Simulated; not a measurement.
# LaW6: a trial structure relaxed, part 2 of 3

The task: take a trial cell of LaW6 to zero force and stress.

DFT PBE, scalar-relativistic, plane waves, PAW. Earlier steps stand in the parts before.

**3. Rough relaxation on the coarse mesh**

Input file input.yaml:

```yaml
crystal:
  lattice:
    - [5.05865998, 0.0, 0.0]
    - [0.0, 5.05865998, 0.0]
    - [0.0, 0.0, 5.05865998]
  atoms:
    - { symbol: La, position: [0.0, 0.0, 0.0] }
    - { symbol: W, position: [0.5, 0.5, 0.207] }
    - { symbol: W, position: [0.5, 0.5, 0.793] }
    - { symbol: W, position: [0.207, 0.5, 0.5] }
    - { symbol: W, position: [0.793, 0.5, 0.5] }
    - { symbol: W, position: [0.5, 0.207, 0.5] }
    - { symbol: W, position: [0.5, 0.793, 0.5] }
basis:
  ecutwfc: 420
kpoints:
  mp_grid: { grid: [4, 4, 4] }
hamiltonian:
  xc: pbe
scf:
  occupations: { method: gaussian, width: 0.1 }
  lower_state_search: "off"
output:
  forces: true
  stress: true
  eigenvalues: true
relax:
  adjacent_minimum: "off"
  f_tol: 0.04
  max_steps: 70
  cell: { stress_tol: 0.4 }
```

The run is started by

```console
dft run input.yaml --threads 1 --pin off --max-ram 2048MiB --backend cpu --events-out ev --progress --plain --runs-dir out
```

The program printed:

```text
Warning: RAYON_NUM_THREADS=1 ignored (pool sized by the plan → 1); use --threads N
Engine: dft, aarch64-unknown-linux-gnu
Pseudopotentials: kind: paw
Pseudopotential: La, paw, valence charge 11, recommended cutoff 420 eV (normal), La.paw
Pseudopotential: W, paw, valence charge 14, recommended cutoff 420 eV (normal), W.paw
Functional definition: PBE
  parameter kappa = 0.804
  parameter beta = 0.06672455060314922
  exchange = pbe_x(kappa = kappa, mu = beta*pi^2/3)
  correlation = pbe_c(beta = beta)
Crystal: 7 atoms, lattice volume = 129.451 Å³
Basis set: ecut = 420 eV, 2517 PW (Γ), exchange–correlation on 72×72×72 points (8 copies of the dense FFT grid, shifted against one another)
Bands: 57, of which v1, the nominal top of the filled ones, is band 48 counted from 1 (47 counted from 0)
Symmetry: 48 space group operations
Space group: Pm-3m (ITA 221), of the structure as read, at distance tolerance 5.1e-5 Å
k-points: 10 of 64
Non-local potential: La, projectors of the file, l = 0: 3, l = 1: 2, l = 2: 2, l = 3: 3
Non-local potential: W, projectors of the file, l = 0: 3, l = 1: 2, l = 2: 2, l = 3: 1
PAW form: soft (Blöchl's): semilocal exchange-correlation on the pseudo side does not see the compensation charge
PAW one-centre angular grid: La, 590 points (default); XC on 64 Gauss nodes
PAW one-centre angular grid: W, 590 points (default); XC on 64 Gauss nodes
Initial density: superposition of atomic densities (neutral atoms: chi_scale 0, normalization atom), corrected by the library's trained network
Initial wavefunctions: pseudopotential atomic-orbital guess
Functional: x = pbe(κ = 0.804, μ = 0.2195149727645171), c = pbe(β = 0.06672455060314922)
SCF iter   1: F=—  HF=-68510.051914 eV  |F-HF|=—  |Δ(HF+E_count)|=         —  Δρ=3.82e-2  dr2=2.58e0  ethr=1.77e-3  ⟨swp⟩=6.0  Hψ=2302  notcnv=0
preconditioner: auto → LDOS  [metal: Δε(μ)=0.016 eV  Ē_g=6.292 eV  σ=0.100 eV  W_gap=0.09  n_scr=32 (ndim 8)  ℏωp=21.9 eV  f_vac=0.013  D(μ)=8.93/eV (n_scr^D=92)  β→1.0]
SCF iter   2: F=—  HF=-68509.442775 eV  |F-HF|=—  |Δ(HF+E_count)|=   6.09e-1  Δρ=1.72e-2  dr2=2.96e-1  ethr=1.77e-3  ⟨swp⟩=3.0  Hψ=1114  notcnv=0  defer=27
preconditioner: auto → Kerker (q_TF=auto, 2.591 Å⁻¹)  [metal: Δε(μ)=0.050 eV  Ē_g=6.416 eV  σ=0.100 eV  W_gap=0.27  n_scr=32 (ndim 8)  ℏωp=21.9 eV  f_vac=0.000  D(μ)=11.83/eV (n_scr^D=146)  β→0.5]
SCF iter   3: F=—  HF=-68509.410723 eV  |F-HF|=—  |Δ(HF+E_count)|=   3.21e-2  Δρ=5.63e-3  dr2=2.22e-2  ethr=3.12e-4  ⟨swp⟩=3.4  Hψ=875  notcnv=0  defer=27
SCF iter   4: F=—  HF=-68509.414363 eV  |F-HF|=—  |Δ(HF+E_count)|=   3.64e-3  Δρ=1.95e-3  dr2=4.06e-3  ethr=2.34e-5  ⟨swp⟩=2.3  Hψ=701  notcnv=0  defer=24
SCF iter   5: F=—  HF=-68509.414963 eV  |F-HF|=—  |Δ(HF+E_count)|=   5.99e-4  Δρ=3.80e-4  dr2=3.00e-4  ethr=4.28e-6  ⟨swp⟩=2.3  Hψ=764  notcnv=0  defer=24
SCF iter   6: F=—  HF=-68509.415019 eV  |F-HF|=—  |Δ(HF+E_count)|=   5.56e-5  Δρ=7.55e-5  dr2=8.24e-6  ethr=3.15e-7  ⟨swp⟩=2.0  Hψ=854  notcnv=0  defer=23
SCF iter   7: F=—  HF=-68509.414837 eV  |F-HF|=—  |Δ(HF+E_count)|=   1.82e-4  Δρ=1.76e-5  dr2=5.63e-7  ethr=8.68e-9  ⟨swp⟩=2.0  Hψ=1010  notcnv=0  defer=21
SCF iter   8: F=-68509.414837 eV  HF=-68509.414837 eV  |F-HF|=7.57e-9  |Δ(HF+E_count)|=   2.15e-7  Δρ=5.94e-6  dr2=7.09e-8  ethr=1.05e-10  ⟨swp⟩=13.3  Hψ=2779  notcnv=0
SCF 1 converged in 8 iterations: F = -68509.414837 eV  dr2 = 7.09e-8
relax step   1: F+E_penalty+E_count = -68509.41483705 eV  Δ(F+E_penalty+E_count) = +0.000e0 eV  max|allowed force component| = 2.702e1 eV/Å  Δτ_max = 0.0000 Å  P = +173.325 GPa  Ω = 129.451 Å³  (8 SCF iters, dr2 threshold 1.00e-7 eV, accepted)
Crystal: 7 atoms, lattice volume = 149.311 Å³
Basis set: ecut = 420 eV, 2945 PW (Γ), exchange–correlation on 72×72×72 points (8 copies of the dense FFT grid, shifted against one another)
Initial density: handed on by an earlier stage of this run
Initial wavefunctions: those handed on with the density
SCF iter   1: F=—  HF=-68533.893802 eV  |F-HF|=—  |Δ(HF+E_count)|=         —  Δρ=5.93e-2  dr2=1.41e1  ethr=3.10e-3  ⟨swp⟩=10.0  Hψ=2534  notcnv=0
preconditioner: auto → Kerker (q_TF=auto, 2.530 Å⁻¹)  [metal: Δε(μ)=0.038 eV  Ē_g=5.701 eV  σ=0.100 eV  W_gap=0.21  n_scr=32 (ndim 8)  ℏωp=20.4 eV  f_vac=0.001  D(μ)=4.85/eV (n_scr^D=32)]
SCF iter   2: F=—  HF=-68531.786719 eV  |F-HF|=—  |Δ(HF+E_count)|=    2.11e0  Δρ=3.19e-2  dr2=4.19e0  ethr=3.10e-3  ⟨swp⟩=2.7  Hψ=918  notcnv=0  defer=3
preconditioner: auto → Resta (q_TF=auto, 2.530 Å⁻¹)  ε∞=13.1  [insulator: Δε(μ)=0.137 eV  Ē_g=5.851 eV  σ=0.100 eV  W_gap=0.64  n_scr=32 (ndim 8)  ℏωp=20.4 eV  f_vac=0.005  D(μ)=4.93/eV (n_scr^D=32)  ε∞_Penn≈13.1]
SCF iter   3: F=—  HF=-68530.927753 eV  |F-HF|=—  |Δ(HF+E_count)|=   8.59e-1  Δρ=3.27e-3  dr2=1.72e-2  ethr=3.10e-3  ⟨swp⟩=3.3  Hψ=1040  notcnv=0  defer=23
SCF iter   4: F=—  HF=-68530.924540 eV  |F-HF|=—  |Δ(HF+E_count)|=   3.21e-3  Δρ=1.34e-3  dr2=3.75e-3  ethr=1.81e-5  ⟨swp⟩=3.0  Hψ=1345  notcnv=0  defer=29
SCF iter   5: F=—  HF=-68530.924688 eV  |F-HF|=—  |Δ(HF+E_count)|=   1.48e-4  Δρ=3.82e-4  dr2=4.51e-4  ethr=3.95e-6  ⟨swp⟩=2.0  Hψ=788  notcnv=0  defer=29
SCF iter   6: F=—  HF=-68530.924438 eV  |F-HF|=—  |Δ(HF+E_count)|=   2.50e-4  Δρ=1.17e-4  dr2=2.36e-5  ethr=4.74e-7  ⟨swp⟩=2.0  Hψ=941  notcnv=0  defer=29
SCF iter   7: F=—  HF=-68530.924450 eV  |F-HF|=—  |Δ(HF+E_count)|=   1.26e-5  Δρ=3.22e-5  dr2=3.05e-6  ethr=2.49e-8  ⟨swp⟩=2.0  Hψ=970  notcnv=0  defer=29
SCF iter   8: F=-68530.924450 eV  HF=-68530.924450 eV  |F-HF|=3.95e-8  |Δ(HF+E_count)|=   1.03e-7  Δρ=6.49e-6  dr2=4.56e-8  ethr=7.37e-10  ⟨swp⟩=11.7  Hψ=3225  notcnv=0
the search or the solves at the SCF's close seem to have found levels that the self-consistency loop had missed (the run counts 1). By its estimate they hold under 1e-12 electrons; where the run keeps them, the occupations were computed again with them
SCF 2 converged in 8 iterations: F = -68530.924450 eV  dr2 = 4.56e-8
relax step   2: F+E_penalty+E_count = -68530.92445037 eV  Δ(F+E_penalty+E_count) = -2.151e1 eV  max|allowed force component| = 3.914e0 eV/Å  Δτ_max = 0.1181 Å  P = +78.297 GPa  Ω = 149.311 Å³  energy of the carried Pulay correction = -1.042e-2 eV  (8 SCF iters, dr2 threshold 7.00e-7 eV, accepted)
Crystal: 7 atoms, lattice volume = 171.158 Å³
Basis set: ecut = 420 eV, 3407 PW (Γ), exchange–correlation on 72×72×72 points (8 copies of the dense FFT grid, shifted against one another)
iter 1 solved again at ethr=6.28e-4 eV; its pass at ethr=3.10e-3 eV (dr2=5.96e-1 eV) is discarded
SCF iter   1: F=—  HF=-68538.897913 eV  |F-HF|=—  |Δ(HF+E_count)|=         —  Δρ=1.35e-2  dr2=5.96e-1  ethr=6.28e-4  ⟨swp⟩=1.4  Hψ=3380  notcnv=0
preconditioner: auto → LDOS  [insulator: Δε(μ)=0.122 eV  Ē_g=5.316 eV  σ=0.100 eV  W_gap=0.55  n_scr=32 (ndim 8)  ℏωp=19.0 eV  f_vac=0.016  D(μ)=8.52/eV (n_scr^D=80)  ε∞_Penn≈13.8  β→1.0]
SCF iter   2: F=—  HF=-68538.793553 eV  |F-HF|=—  |Δ(HF+E_count)|=   1.04e-1  Δρ=8.56e-3  dr2=7.18e-2  ethr=6.27e-4  ⟨swp⟩=2.8  Hψ=958  notcnv=0
preconditioner: auto → Kerker (q_TF=auto, 2.473 Å⁻¹)  [metal: Δε(μ)=0.056 eV  Ē_g=5.427 eV  σ=0.100 eV  W_gap=0.31  n_scr=32 (ndim 8)  ℏωp=19.0 eV  f_vac=0.007  D(μ)=8.56/eV (n_scr^D=80)  β→0.5]
SCF iter   3: F=—  HF=-68538.792334 eV  |F-HF|=—  |Δ(HF+E_count)|=   1.22e-3  Δρ=2.83e-3  dr2=9.94e-3  ethr=7.55e-5  ⟨swp⟩=2.6  Hψ=1106  notcnv=0
SCF iter   4: F=—  HF=-68538.792490 eV  |F-HF|=—  |Δ(HF+E_count)|=   1.56e-4  Δρ=6.22e-4  dr2=9.96e-4  ethr=1.05e-5  ⟨swp⟩=2.4  Hψ=895  notcnv=0
SCF iter   5: F=—  HF=-68538.792489 eV  |F-HF|=—  |Δ(HF+E_count)|=   8.68e-7  Δρ=1.78e-4  dr2=8.99e-5  ethr=1.05e-6  ⟨swp⟩=2.2  Hψ=936  notcnv=0
SCF iter   6: F=—  HF=-68538.792876 eV  |F-HF|=—  |Δ(HF+E_count)|=   3.87e-4  Δρ=5.31e-5  dr2=5.82e-6  ethr=9.46e-8  ⟨swp⟩=2.0  Hψ=858  notcnv=0
SCF iter   7: F=—  HF=-68538.792881 eV  |F-HF|=—  |Δ(HF+E_count)|=   4.73e-6  Δρ=1.80e-5  dr2=7.23e-7  ethr=7.37e-10  ⟨swp⟩=9.5  Hψ=3102  notcnv=0
SCF iter   8: F=-68538.792881 eV  HF=-68538.792881 eV  |F-HF|=1.18e-8  |Δ(HF+E_count)|=   2.15e-7  Δρ=4.10e-6  dr2=4.25e-8  ethr=7.37e-10  ⟨swp⟩=4.4  Hψ=1988  notcnv=0
SCF 3 converged in 8 iterations: F = -68538.792881 eV  dr2 = 4.25e-8
relax step   3: F+E_penalty+E_count = -68538.79288109 eV  Δ(F+E_penalty+E_count) = -7.868e0 eV  max|allowed force component| = 4.633e-2 eV/Å  Δτ_max = 0.0298 Å  P = +38.137 GPa  Ω = 171.158 Å³  energy of the carried Pulay correction = -2.030e-2 eV  (8 SCF iters, dr2 threshold 7.00e-7 eV, accepted)
[... from here on, the SCF cycles and remarks between the steps are left out ...]
relax step   4: F+E_penalty+E_count = -68542.46127280 eV  Δ(F+E_penalty+E_count) = -3.668e0 eV  max|allowed force component| = 1.086e-1 eV/Å  Δτ_max = 0.0122 Å  P = +13.588 GPa  Ω = 194.992 Å³  energy of the carried Pulay correction = -2.960e-2 eV  (8 SCF iters, dr2 threshold 7.00e-7 eV, accepted)
relax step   5: F+E_penalty+E_count = -68543.29849114 eV  Δ(F+E_penalty+E_count) = -8.372e-1 eV  max|allowed force component| = 4.160e-1 eV/Å  Δτ_max = 0.0108 Å  P = +2.713 GPa  Ω = 211.646 Å³  energy of the carried Pulay correction = -3.535e-2 eV  (7 SCF iters, dr2 threshold 7.00e-7 eV, accepted)
relax step   6: F+E_penalty+E_count = -68543.35536712 eV  Δ(F+E_penalty+E_count) = -5.688e-2 eV  max|allowed force component| = 3.894e-1 eV/Å  Δτ_max = 0.0059 Å  P = -0.170 GPa  Ω = 216.971 Å³  energy of the carried Pulay correction = -3.708e-2 eV  (7 SCF iters, dr2 threshold 7.00e-7 eV, accepted)
relax step   7: F+E_penalty+E_count = -68543.36087162 eV  Δ(F+E_penalty+E_count) = -5.504e-3 eV  max|allowed force component| = 2.924e-1 eV/Å  Δτ_max = 0.0027 Å  P = -0.359 GPa  Ω = 217.550 Å³  energy of the carried Pulay correction = -3.727e-2 eV  (6 SCF iters, dr2 threshold 7.00e-7 eV, accepted)
relax step   8: F+E_penalty+E_count = -68543.36730218 eV  Δ(F+E_penalty+E_count) = -6.431e-3 eV  max|allowed force component| = 1.678e-2 eV/Å  Δτ_max = 0.0064 Å  P = +0.022 GPa  Ω = 217.529 Å³  energy of the carried Pulay correction = -3.726e-2 eV  (7 SCF iters, dr2 threshold 7.00e-7 eV, accepted)
relax step   9: F+E_penalty+E_count = -68543.70870709 eV  Δ(F+E_penalty+E_count) = -3.414e-1 eV  max|allowed force component| = 4.660e-3 eV/Å  Δτ_max = 0.0000 Å  P = +2.548 GPa  Ω = 217.529 Å³  stress off target by 2.55e0 GPa  SCF on the basis re-selected at this cell (its energy is not comparable with the rows above)  (7 SCF iters)
relax step  10: F+E_penalty+E_count = -68543.75618013 eV  Δ(F+E_penalty+E_count) = -4.747e-2 eV  max|allowed force component| = 4.317e-3 eV/Å  Δτ_max = 0.0057 Å  P = +0.422 GPa  Ω = 222.864 Å³  energy of the carried Pulay correction = -1.006e-3 eV  (6 SCF iters, dr2 threshold 7.00e-7 eV, accepted)
relax step  11: F+E_penalty+E_count = -68543.75701783 eV  Δ(F+E_penalty+E_count) = -8.377e-4 eV  max|allowed force component| = 1.925e-3 eV/Å  Δτ_max = 0.0018 Å  P = -0.187 GPa  Ω = 224.527 Å³  energy of the carried Pulay correction = -1.324e-3 eV  (6 SCF iters, dr2 threshold 4.45e-7 eV, accepted)
iter 1 solved again at ethr=1.03e-6 eV; its pass at ethr=3.10e-3 eV (dr2=9.82e-4 eV) is discarded
SCF iter   1: F=—  HF=-68543.757843 eV  |F-HF|=—  |Δ(HF+E_count)|=         —  Δρ=1.44e-4  dr2=2.00e-6  ethr=1.03e-6  ⟨swp⟩=3.6  Hψ=3633  notcnv=0
eigensolver tolerance schedule: the retry pair's looser diagonalisation over-reported the residual by 490.50 of it (diagonalisation noise at 0.20 of the residual, at the tolerance the schedule requests for it); recorded, not acted on — ethr = c·dr2/N_el stays at c = 1.0e-1
preconditioner: auto → LDOS  [metal: Δε(μ)=0.033 eV  Ē_g=2.323 eV  σ=0.100 eV  W_gap=0.18  n_scr=56 (ndim 8)  ℏωp=15.5 eV  f_vac=0.029  D(μ)=14.16/eV (n_scr^D=146)  β→1.0]
SCF iter   2: F=—  HF=-68543.758367 eV  |F-HF|=—  |Δ(HF+E_count)|=   5.24e-4  Δρ=7.90e-6  dr2=1.84e-7  ethr=2.10e-9  ⟨swp⟩=2.9  Hψ=1197  notcnv=0
SCF iter   3: F=—  HF=-68543.758367 eV  |F-HF|=—  |Δ(HF+E_count)|=   2.73e-8  Δρ=3.45e-6  dr2=4.94e-8  ethr=1.94e-10  ⟨swp⟩=3.1  Hψ=1095  notcnv=0
SCF iter   4: F=—  HF=-68543.758367 eV  |F-HF|=—  |Δ(HF+E_count)|=   4.22e-9  Δρ=1.29e-6  dr2=1.37e-8  ethr=5.20e-11  ⟨swp⟩=2.1  Hψ=924  notcnv=0
SCF iter   5: F=-68543.758367 eV  HF=-68543.758367 eV  |F-HF|=8.73e-11  |Δ(HF+E_count)|=   1.80e-9  Δρ=7.30e-7  dr2=1.50e-9  ethr=4.72e-12  ⟨swp⟩=5.0  Hψ=2020  notcnv=0
SCF 12 converged in 5 iterations: F = -68543.758367 eV  dr2 = 1.50e-9
relax step  12: F+E_penalty+E_count = -68543.75836731 eV  Δ(F+E_penalty+E_count) = -1.349e-3 eV  max|allowed force component| = 1.646e-3 eV/Å  Δτ_max = 0.0000 Å  P = -0.190 GPa  Ω = 224.527 Å³  stress off target by 1.90e-1 GPa  SCF on the basis re-selected at this cell (its energy is not comparable with the rows above)  (5 SCF iters)
basis re-selected at this cell: Δ(F+E_penalty+E_count) = -1.349e-3 eV, ΔP = -0.003 GPa vs the last step (what re-selecting the basis moved, of the pressure what is left beyond the Pulay correction that the steps carried, after the strain that the cell walked since its last selection, with what the two solves' SCF thresholds leave and, on support functions, any second-order correction that the steps lacked; it is no measure of the basis error at this ecutwfc). This SCF's stress stands 1.90e-1 GPa from its target on what of the cell is left free (relax.cell.stress_tol is 4.00e-1 GPa) and its largest allowed force component is 1.65e-3 eV/Å (relax.f_tol is 4.00e-2 eV/Å): within both
SCF converged after 5 iterations
Free energy (F): -68543.758367 eV
Harris-Foulkes:  -68543.758367 eV  (|F-HF|=8.73e-11)
Internal energy: -68543.687551 eV  (E = F + TS)
E sigma→0 (E₀):  -68543.722959 eV
Entropy (-TS):   -0.070817 eV (-10.117 meV/atom)
Fermi energy:    9.427001 eV
--- Per-component energies (eV) ---
  E_band       = -1578.717748
  E_kinetic    = 2867.470495
  E_local      = -10928.258852  (includes V_loc(G=0)·N_el)
  E_nonlocal   = 122.374232
  E_hartree    = 4365.945408
  E_xc         = -1720.803685
  E_vxc        = -1553.754141  (∫ρ·V_xc dr)
  E_paw        = -56796.720094  (= ΣΔE_a)
  E_vpaw       = -818.442050  (= ΣTr[D̂ρ^β])
  E_aug_tail   = -0.000357  (compensation charges beyond the density's cutoff)
  E_ewald      = -6453.694699
  E_smearing   = -0.070817  (= −TS)
  E_closure    = 0.000000  (closes the sum)
  Σ components = -68543.758367   (vs F -68543.758367, Δ=0.00e0)
--- Forces (eV/Å), atoms counted from 1 ---
  atom   1  La    -0.00000000     0.00000000     0.00000000
  atom   2  W      0.00000000    -0.00000000    -0.00164612
  atom   3  W     -0.00000000     0.00000000     0.00164612
  atom   4  W     -0.00164612    -0.00000000     0.00000000
  atom   5  W      0.00164612     0.00000000    -0.00000000
  atom   6  W      0.00000000    -0.00164612    -0.00000000
  atom   7  W     -0.00000000     0.00164612     0.00000000
  max |Σ_I F_I| component: 1.17e-17 eV/Å
--- Stress (GPa, compression-positive) ---
       -0.189771      -0.000000      -0.000000
        0.000000      -0.189771      -0.000000
       -0.000000      -0.000000      -0.189771
  P = ⅓ Tr σ = -0.1898 GPa (-1.898 kbar)
--- Band table (eV; the first three rows and the last of 10) ---
  k-point 0: bands = ["-63.8495", "-63.6747", "-63.6747", "-63.6021", "-63.6021", "-63.6021", "-29.4619", "-28.3615", "-28.3615", "-28.3615", "-28.3030", "-28.3030", "-28.3030", "-28.2986", "-28.2986", "-27.9786", "-27.9786", "-27.9786", "-27.5002", "-27.5002", "-27.5002", "-27.1771", "-27.1771", "-27.1771", "-24.8347", "-8.3122", "-8.3122", "-8.3122", "2.4960", "5.2086", "6.3724", "6.3724", "6.3724", "7.0308", "7.0308", "7.5970", "7.6187", "7.6187", "7.6187", "8.5807", "8.5807", "8.5807", "9.0252", "9.0252", "9.0252", "9.1738", "9.1738", "9.7959", "9.7959", "9.7959", "9.8895", "9.9217", "9.9217", "9.9217", "10.2138", "10.2138", "10.2138"]
  k-point 1: bands = ["-63.8382", "-63.7046", "-63.6747", "-63.6021", "-63.6021", "-63.5836", "-29.3840", "-28.6909", "-28.3730", "-28.3730", "-28.3093", "-28.3093", "-28.3030", "-28.2986", "-28.0229", "-27.9786", "-27.9361", "-27.9361", "-27.5355", "-27.5355", "-27.5002", "-27.2027", "-27.1665", "-27.1665", "-24.8347", "-8.3137", "-8.3121", "-8.3121", "2.7902", "5.4379", "5.8203", "6.4857", "6.4857", "7.2135", "7.2596", "7.3016", "7.3016", "7.3418", "7.8241", "8.2108", "8.5162", "8.7275", "8.7275", "9.0668", "9.0668", "9.1098", "9.1758", "9.5533", "9.7726", "9.7726", "9.8610", "9.8818", "9.8954", "9.8954", "9.9305", "9.9305", "9.9474"]
  k-point 2: bands = ["-63.8227", "-63.7327", "-63.6747", "-63.6021", "-63.6021", "-63.5709", "-29.2557", "-28.9203", "-28.3849", "-28.3849", "-28.3131", "-28.3131", "-28.3029", "-28.2986", "-27.9786", "-27.8929", "-27.8898", "-27.8898", "-27.5755", "-27.5755", "-27.5002", "-27.2329", "-27.1571", "-27.1571", "-24.8347", "-8.3152", "-8.3120", "-8.3120", "3.1989", "5.2166", "5.8008", "6.8047", "6.8047", "6.8303", "6.8303", "7.1569", "7.2239", "7.6225", "7.6493", "7.8947", "8.4373", "8.7870", "8.7870", "8.9113", "9.0150", "9.1699", "9.1699", "9.2187", "9.7160", "9.7160", "9.8510", "9.8550", "9.8550", "9.8698", "9.8750", "9.8942", "9.8942"]
  k-point 9: bands = ["-63.7327", "-63.7327", "-63.7327", "-63.7215", "-63.5429", "-63.5429", "-28.8911", "-28.8911", "-28.8911", "-28.4515", "-28.4515", "-28.4515", "-28.2838", "-27.8196", "-27.8196", "-27.8196", "-27.7669", "-27.7669", "-27.7669", "-27.6661", "-27.6661", "-27.6661", "-26.9790", "-26.9790", "-24.8346", "-8.3143", "-8.3143", "-8.3143", "5.5232", "5.7003", "5.7003", "5.7003", "6.1928", "6.1928", "6.1928", "6.6652", "6.9375", "8.2726", "8.2726", "8.2726", "8.5080", "8.5080", "9.0687", "9.0687", "9.0687", "9.2297", "9.2297", "9.2297", "9.7962", "9.7962", "9.7962", "9.8534", "9.8534", "9.8534", "9.8929", "10.2608", "10.2608"]
--- Relaxed structure (10 steps of the walk, 10 accepted, 2 SCFs on fresh bases) ---
  F+E_penalty+E_count = -68543.75836731 eV   max|allowed force component| = 1.646e-3 eV/Å   (the final SCF, on the basis selected at the relaxed cell)
  cell:  # Å, volume = 224.5266 Å³
    - [6.07793346519841, -3.6261649734165925e-33, -3.0167887019503176e-33]
    - [-1.860729191061626e-33, 6.07793346519841, 2.5679065925163143e-34]
    - [-3.0167887019503176e-33, 2.5679065925163143e-34, 6.077933465198411]
  atoms:
    - { symbol: La, position: [-3.4292154104747305e-19, 3.061799473638197e-19, 9.797758315642246e-20] }
    - { symbol: W, position: [0.5, 0.5, 0.19856824208771137] }
    - { symbol: W, position: [0.5, 0.5, 0.8014317579122887] }
    - { symbol: W, position: [0.19856824208771137, 0.5, 0.5] }
    - { symbol: W, position: [0.8014317579122887, 0.5, 0.5] }
    - { symbol: W, position: [0.5, 0.19856824208771137, 0.5] }
    - { symbol: W, position: [0.5, 0.8014317579122887, 0.5] }
```

Run time: 91 s. Hardware: 1 thread of Arm Neoverse V1, shared host; peak memory 0.51 GiB.

Relaxation path:

```csv
step,energy from step 1 (eV/cell),largest force component (eV/Å),pressure (GPa),volume (Å³)
1,0.0000,27.0201,173.32,129.45
2,-21.5096,3.9135,78.30,149.31
3,-29.3780,0.0463,38.14,171.16
4,-33.0464,0.1086,13.59,194.99
5,-33.8837,0.4160,2.71,211.65
6,-33.9405,0.3894,-0.17,216.97
7,-33.9460,0.2924,-0.36,217.55
8,-33.9525,0.0168,0.02,217.53
9,-34.2939,0.0047,2.55,217.53
10,-34.3413,0.0043,0.42,222.86
11,-34.3422,0.0019,-0.19,224.53
12,-34.3435,0.0016,-0.19,224.53
```

Step 1 is the start. Steps 9, 12 each repeat the geometry before them on a plane-wave basis chosen anew, so the energy can jump there without any move.

|  | before | after | change |
| --- | --- | --- | --- |
| a (Å) | 5.059 | 6.078 | +20.1 % |
| b (Å) | 5.059 | 6.078 | +20.1 % |
| c (Å) | 5.059 | 6.078 | +20.1 % |
| volume (Å³/atom) | 18.49 | 32.08 | +73.4 % |
| shortest distance (Å) | 2.094 | 2.414 | +15.3 % |
| space group (0.01 Å) | Pm-3m | Pm-3m | same |

The run keeps the 48 symmetry operations of the start, so it could not have lowered the symmetry.

[end of part 2 of 3]
